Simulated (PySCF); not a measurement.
# MoNF3: NMR shieldings, spin-spin couplings, relativistic core levels, part 2 of 2

PySCF 2.14.0. Atoms count from 0. Earlier steps stand in the parts before.

### Step 7. NMR shieldings: PBE0/pcJ-1 Mo:dyall-v2z, spin-free

The job: settings as JSON, then the geometry in Å.

```
{"job": {"kind": "hnmr", "xc": "PBE0", "basis": {"default": "pcJ-1", "Mo": "dyall-v2z"}, "rel": "sf"}, "charge": 0, "multiplicity": 1}
Mo    -0.000990     0.000880    -0.088700
N      0.008820    -0.015650     1.611470
F      1.736650     0.009420    -0.516060
F     -0.875650     1.509940    -0.488920
F     -0.868830    -1.504590    -0.517790
```

With the program's defaults for keys left out, this is: PBE0/pcJ-1 Mo:dyall-v2z GIAO NMR shielding, spin-free X2C, Gaussian nuclei, gas phase.

Standard output:

```text
spin-free SCF
coarse grid: 29192 points
cycle   1  E = -4400.8167198606  dE =  1.183e+00  |g| = 2.863e+00  |ddm| = 2.120e+00
cycle   2  E = -4386.8688339064  dE =  1.395e+01  |g| = 9.083e+00  |ddm| = 5.275e+00
cycle   3  E = -4401.5913288374  dE = -1.472e+01  |g| = 2.360e+00  |ddm| = 3.803e+00
cycle   4  E = -4402.5180559619  dE = -9.267e-01  |g| = 3.852e-01  |ddm| = 8.393e-01
cycle   5  E = -4402.4532138069  dE =  6.484e-02  |g| = 6.710e-01  |ddm| = 3.352e-01
cycle   6  E = -4402.5329042078  dE = -7.969e-02  |g| = 1.748e-01  |ddm| = 2.470e-01
cycle   7  E = -4402.5348120600  dE = -1.908e-03  |g| = 1.215e-01  |ddm| = 7.136e-02
cycle   8  E = -4402.5376553666  dE = -2.843e-03  |g| = 1.772e-02  |ddm| = 4.571e-02
cycle   9  E = -4402.5377148376  dE = -5.947e-05  |g| = 2.653e-03  |ddm| = 8.720e-03
cycle  10  E = -4402.5377157997  dE = -9.621e-07  |g| = 1.040e-03  |ddm| = 1.342e-03
final grid: 60208 points
cycle  11  E = -4402.5378499975  dE =  2.026e-06  |g| = 4.880e-03  |ddm| = 2.464e-03
cycle  12  E = -4402.5377776808  dE =  7.232e-05  |g| = 2.030e-02  |ddm| = 1.002e-02
cycle  13  E = -4402.5378535182  dE = -7.584e-05  |g| = 9.202e-04  |ddm| = 8.472e-03
cycle  14  E = -4402.5378535174  dE =  8.231e-10  |g| = 9.608e-04  |ddm| = 7.004e-04
cycle  15  E = -4402.5378536584  dE = -1.410e-07  |g| = 3.591e-05  |ddm| = 3.899e-04
cycle  16  E = -4402.5378536585  dE = -1.710e-10  |g| = 3.275e-06  |ddm| = 1.604e-05
converged SCF energy = -4402.5378536585
check of the scalar solution
cycle   1  E = -4402.5378536586  dE = -4.403e+03  |FDS-SDF| = 3.275e-06
cycle   2  E = -4402.5378536585  dE =  6.003e-11  |FDS-SDF| = 5.807e-06
converged, E = -4402.5378536585

Field gradients (au) and densities at the nuclei (bohr^-3)
atom        Vxx        Vyy        Vzz        centre      nuclear mean
  0 Mo     0.1311     0.1427    -0.2738      89382.257      87962.301
  1 N      0.2800     0.2812    -0.5612        205.787        205.782
  2 F      0.0522     0.8161    -0.8682        449.605        449.586
  3 F      0.0515     0.8153    -0.8668        449.606        449.586
  4 F      0.0511     0.8159    -0.8671        449.605        449.586
without picture change
  0 Mo                          -0.0799                    173385.547

Core orbital energies (eV)
atom   shell        mean    spread
  0 Mo 1s       -19876.441   0.000
  0 Mo 2s        -2831.327   0.000
  0 Mo 3s         -494.800   0.000
  0 Mo 4s          -73.513   0.000
  0 Mo 2p        -2530.740   0.105
  0 Mo 3p         -395.464   0.229
  0 Mo 4p          -46.343   0.322
  0 Mo 3d         -233.603   0.160

Shielding tensors (ppm)
atom      isotropic    diamagn.    paramagn.     s11        s22        s33       span
  0 Mo    -1145.40     4018.94    -5164.34   -1815.33   -1814.95     194.08    2009.41
  1 N      -928.72      333.81    -1262.53   -1372.40   -1371.39     -42.37    1330.03
  2 F        37.95      477.48     -439.52    -401.60      26.20     489.26     890.86
  3 F        37.98      477.48     -439.50    -401.16      26.59     488.51     889.67
  4 F        38.08      477.48     -439.40    -401.16      26.78     488.61     889.78
```

It took 68 s on 1 thread of Arm Neoverse N1, shared host; peak memory 0.97 GiB.

### Step 8. NMR shieldings: PBE0/pcJ-1 Mo:dyall-v2z, spin-free

The job: settings as JSON, then the geometry in Å.

```
{"job": {"kind": "hnmr", "xc": "PBE0", "basis": {"default": "pcJ-1", "Mo": "dyall-v2z"}, "rel": "sf", "two": true}, "charge": 0, "multiplicity": 1}
Mo    -0.000990     0.000880    -0.088700
N      0.008820    -0.015650     1.611470
F      1.736650     0.009420    -0.516060
F     -0.875650     1.509940    -0.488920
F     -0.868830    -1.504590    -0.517790
```

Method: PBE0/pcJ-1 Mo:dyall-v2z GIAO NMR shielding, X2C without spin-orbit coupling but with the spin-dependent field terms, Gaussian nuclei, gas phase.

Standard output:

```text
spin-free SCF
coarse grid: 29192 points
cycle   1  E = -4400.8167198606  dE =  1.183e+00  |g| = 2.863e+00  |ddm| = 2.120e+00
cycle   2  E = -4386.8688339064  dE =  1.395e+01  |g| = 9.083e+00  |ddm| = 5.275e+00
cycle   3  E = -4401.5913288374  dE = -1.472e+01  |g| = 2.360e+00  |ddm| = 3.803e+00
cycle   4  E = -4402.5180559619  dE = -9.267e-01  |g| = 3.852e-01  |ddm| = 8.393e-01
cycle   5  E = -4402.4532138069  dE =  6.484e-02  |g| = 6.710e-01  |ddm| = 3.352e-01
cycle   6  E = -4402.5329042078  dE = -7.969e-02  |g| = 1.748e-01  |ddm| = 2.470e-01
cycle   7  E = -4402.5348120600  dE = -1.908e-03  |g| = 1.215e-01  |ddm| = 7.136e-02
cycle   8  E = -4402.5376553666  dE = -2.843e-03  |g| = 1.772e-02  |ddm| = 4.571e-02
cycle   9  E = -4402.5377148376  dE = -5.947e-05  |g| = 2.653e-03  |ddm| = 8.720e-03
cycle  10  E = -4402.5377157997  dE = -9.621e-07  |g| = 1.040e-03  |ddm| = 1.342e-03
final grid: 60208 points
cycle  11  E = -4402.5378499975  dE =  2.026e-06  |g| = 4.880e-03  |ddm| = 2.464e-03
cycle  12  E = -4402.5377776808  dE =  7.232e-05  |g| = 2.030e-02  |ddm| = 1.002e-02
cycle  13  E = -4402.5378535182  dE = -7.584e-05  |g| = 9.202e-04  |ddm| = 8.472e-03
cycle  14  E = -4402.5378535174  dE =  8.231e-10  |g| = 9.608e-04  |ddm| = 7.004e-04
cycle  15  E = -4402.5378536584  dE = -1.410e-07  |g| = 3.591e-05  |ddm| = 3.899e-04
cycle  16  E = -4402.5378536585  dE = -1.710e-10  |g| = 3.275e-06  |ddm| = 1.604e-05
converged SCF energy = -4402.5378536585
two-component SCF
cycle   1  E = -4402.5378536587  dE = -4.403e+03  |FDS-SDF| = 3.275e-06
cycle   2  E = -4402.5378536587  dE = -4.184e-11  |FDS-SDF| = 5.807e-06
converged, E = -4402.5378536587

Field gradients (au) and densities at the nuclei (bohr^-3)
atom        Vxx        Vyy        Vzz        centre      nuclear mean
  0 Mo     0.1311     0.1427    -0.2738      89382.257      87962.301
  1 N      0.2800     0.2812    -0.5612        205.787        205.782
  2 F      0.0522     0.8161    -0.8682        449.605        449.586
  3 F      0.0515     0.8153    -0.8668        449.606        449.586
  4 F      0.0511     0.8159    -0.8671        449.605        449.586
without picture change
  0 Mo                          -0.0799                    173385.547

Core orbital energies (eV)
atom   shell        mean    spread
  0 Mo 1s       -19876.441   0.000
  0 Mo 2s        -2831.327   0.000
  0 Mo 3s         -494.800   0.000
  0 Mo 4s          -73.513   0.000
  0 Mo 2p1/2     -2530.774   0.000
  0 Mo 2p3/2     -2530.722   0.105
  0 Mo 3p1/2      -395.540   0.000
  0 Mo 3p3/2      -395.426   0.229
  0 Mo 4p1/2       -46.451   0.000
  0 Mo 4p3/2       -46.290   0.321
  0 Mo 3d3/2      -233.684   0.000
  0 Mo 3d5/2      -233.549   0.038

Shielding tensors (ppm)
atom      isotropic    diamagn.    paramagn.     s11        s22        s33       span
  0 Mo     -667.77     3763.43    -4431.19   -1337.71   -1337.32     671.73    2009.43
  1 N      -926.74      332.34    -1259.08   -1370.44   -1369.43     -40.34    1330.10
  2 F        42.28      474.34     -432.06    -397.20      30.36     493.68     890.88
  3 F        42.31      474.35     -432.04    -396.76      30.76     492.92     889.68
  4 F        42.40      474.34     -431.94    -396.77      30.94     493.03     889.79
```

Wall time 2.9 min (1 thread of Arm Neoverse N1, shared host); peak memory 1.2 GiB.

### Step 9. Spin-spin couplings: PBE0/pcJ-1 Mo:dyall-v2z, spin-free

The job: settings as JSON, then the geometry in Å.

```
{"job": {"kind": "hj", "xc": "PBE0", "basis": {"default": "pcJ-1", "Mo": "dyall-v2z"}, "rel": "sf", "atoms": [0]}, "charge": 0, "multiplicity": 1}
Mo    -0.000990     0.000880    -0.088700
N      0.008820    -0.015650     1.611470
F      1.736650     0.009420    -0.516060
F     -0.875650     1.509940    -0.488920
F     -0.868830    -1.504590    -0.517790
```

Level: PBE0/pcJ-1 Mo:dyall-v2z indirect spin-spin coupling, X2C without spin-orbit coupling, Gaussian nuclei, gas phase.

Standard output:

```text
spin-free SCF
coarse grid: 29192 points
cycle   1  E = -4400.8167198606  dE =  1.183e+00  |g| = 2.863e+00  |ddm| = 2.120e+00
cycle   2  E = -4386.8688339064  dE =  1.395e+01  |g| = 9.083e+00  |ddm| = 5.275e+00
cycle   3  E = -4401.5913288374  dE = -1.472e+01  |g| = 2.360e+00  |ddm| = 3.803e+00
cycle   4  E = -4402.5180559619  dE = -9.267e-01  |g| = 3.852e-01  |ddm| = 8.393e-01
cycle   5  E = -4402.4532138069  dE =  6.484e-02  |g| = 6.710e-01  |ddm| = 3.352e-01
cycle   6  E = -4402.5329042078  dE = -7.969e-02  |g| = 1.748e-01  |ddm| = 2.470e-01
cycle   7  E = -4402.5348120600  dE = -1.908e-03  |g| = 1.215e-01  |ddm| = 7.136e-02
cycle   8  E = -4402.5376553666  dE = -2.843e-03  |g| = 1.772e-02  |ddm| = 4.571e-02
cycle   9  E = -4402.5377148376  dE = -5.947e-05  |g| = 2.653e-03  |ddm| = 8.720e-03
cycle  10  E = -4402.5377157997  dE = -9.621e-07  |g| = 1.040e-03  |ddm| = 1.342e-03
final grid: 60208 points
cycle  11  E = -4402.5378499975  dE =  2.026e-06  |g| = 4.880e-03  |ddm| = 2.464e-03
cycle  12  E = -4402.5377776808  dE =  7.232e-05  |g| = 2.030e-02  |ddm| = 1.002e-02
cycle  13  E = -4402.5378535182  dE = -7.584e-05  |g| = 9.202e-04  |ddm| = 8.472e-03
cycle  14  E = -4402.5378535174  dE =  8.231e-10  |g| = 9.608e-04  |ddm| = 7.004e-04
cycle  15  E = -4402.5378536584  dE = -1.410e-07  |g| = 3.591e-05  |ddm| = 3.899e-04
cycle  16  E = -4402.5378536585  dE = -1.710e-10  |g| = 3.275e-06  |ddm| = 1.604e-05
converged SCF energy = -4402.5378536585
two-component SCF
cycle   1  E = -4402.5378536587  dE = -4.403e+03  |FDS-SDF| = 3.275e-06
cycle   2  E = -4402.5378536587  dE = -4.184e-11  |FDS-SDF| = 5.807e-06
converged, E = -4402.5378536587

Indirect spin-spin couplings
  i        j     bonds      J/Hz   K/1e19 T2/J   anisotropy/Hz
  0  95Mo   1  15N    1       24.78      310.80        84.2
  0  95Mo   2  19F    1     -189.35      255.78      -692.4
  0  95Mo   3  19F    1     -188.93      255.21      -692.2
  0  95Mo   4  19F    1     -188.44      254.56      -692.2
```

Wall time 2.8 min (1 thread of Arm Neoverse N1, shared host); peak memory 0.82 GiB.

### Step 10. Shieldings side by side

```tsv
run	Mo0	N1	F2	F4	F3	time
step 2, PBE0/pcJ-1 Mo:dyall-v2z, spin–orbit	-765.8	-932.1	46.5	46.6	46.5	4.8 min
step 5, PBE0/pcJ-1 Mo:dyall-v2z, non-relativistic	-1360.6	-975.4	18.6	18.7	18.6	64 s
step 7, PBE0/pcJ-1 Mo:dyall-v2z, spin-free	-1145.4	-928.7	38.0	38.1	38.0	68 s
step 8, PBE0/pcJ-1 Mo:dyall-v2z, spin-free with spin-dependent field terms	-667.8	-926.7	42.3	42.4	42.3	2.9 min
```

### Step 11. Outcome

This closing draws on all 2 parts.

| quantity | value |
| --- | --- |
| energy from spin-orbit coupling (step 2, PBE0/pcJ-1 Mo:dyall-v2z, spin–orbit) | -0.2624 Eh |
| shieldings (step 2, PBE0/pcJ-1 Mo:dyall-v2z, spin–orbit) | Mo0 -765.8, N1 -932.1, F2 46.5, F3 46.5, F4 46.6 ppm |
| energy from spin-orbit coupling (step 3, PBE0/pcJ-1 Mo:dyall-v2z, spin–orbit) | -0.2624 Eh |
| largest reduced coupling (step 3, PBE0/pcJ-1 Mo:dyall-v2z, spin–orbit) | Mo0–N1: J = 23.2 Hz, K = 291·10¹⁹ T²/J |
| Mo0 3d5/2 binding energy (step 4, PBE0/pcJ-1 Mo:dyall-v2z, spin–orbit) | 239.6 eV, 3d3/2 242.9 eV |
| energy from spin-orbit coupling (step 4, PBE0/pcJ-1 Mo:dyall-v2z, spin–orbit) | -0.2624 Eh |
| shieldings (step 5, PBE0/pcJ-1 Mo:dyall-v2z, non-relativistic) | Mo0 -1360.6, N1 -975.4, F2 18.6, F3 18.6, F4 18.7 ppm |
| largest reduced coupling (step 6, PBE0/pcJ-1 Mo:dyall-v2z, non-relativistic) | Mo0–F2: J = -188.4 Hz, K = 255·10¹⁹ T²/J |
| shieldings (step 7, PBE0/pcJ-1 Mo:dyall-v2z, spin-free) | Mo0 -1145.4, N1 -928.7, F2 38.0, F3 38.0, F4 38.1 ppm |
| shieldings (step 8, PBE0/pcJ-1 Mo:dyall-v2z, spin-free with spin-dependent field terms) | Mo0 -667.8, N1 -926.7, F2 42.3, F3 42.3, F4 42.4 ppm |
| largest reduced coupling (step 9, PBE0/pcJ-1 Mo:dyall-v2z, spin-free) | Mo0–N1: J = 24.8 Hz, K = 311·10¹⁹ T²/J |

In words: In step 2, Mo0 has the widest tensor, 2096 ppm. Couplings to heavy atoms from non-relativistic runs lack large relativistic terms. Mo0 moves most between the runs, by 693 ppm; the labels say what changes from run to run. The geometry comes from tight binding, which is rough for metal atoms, and these values hang on it.
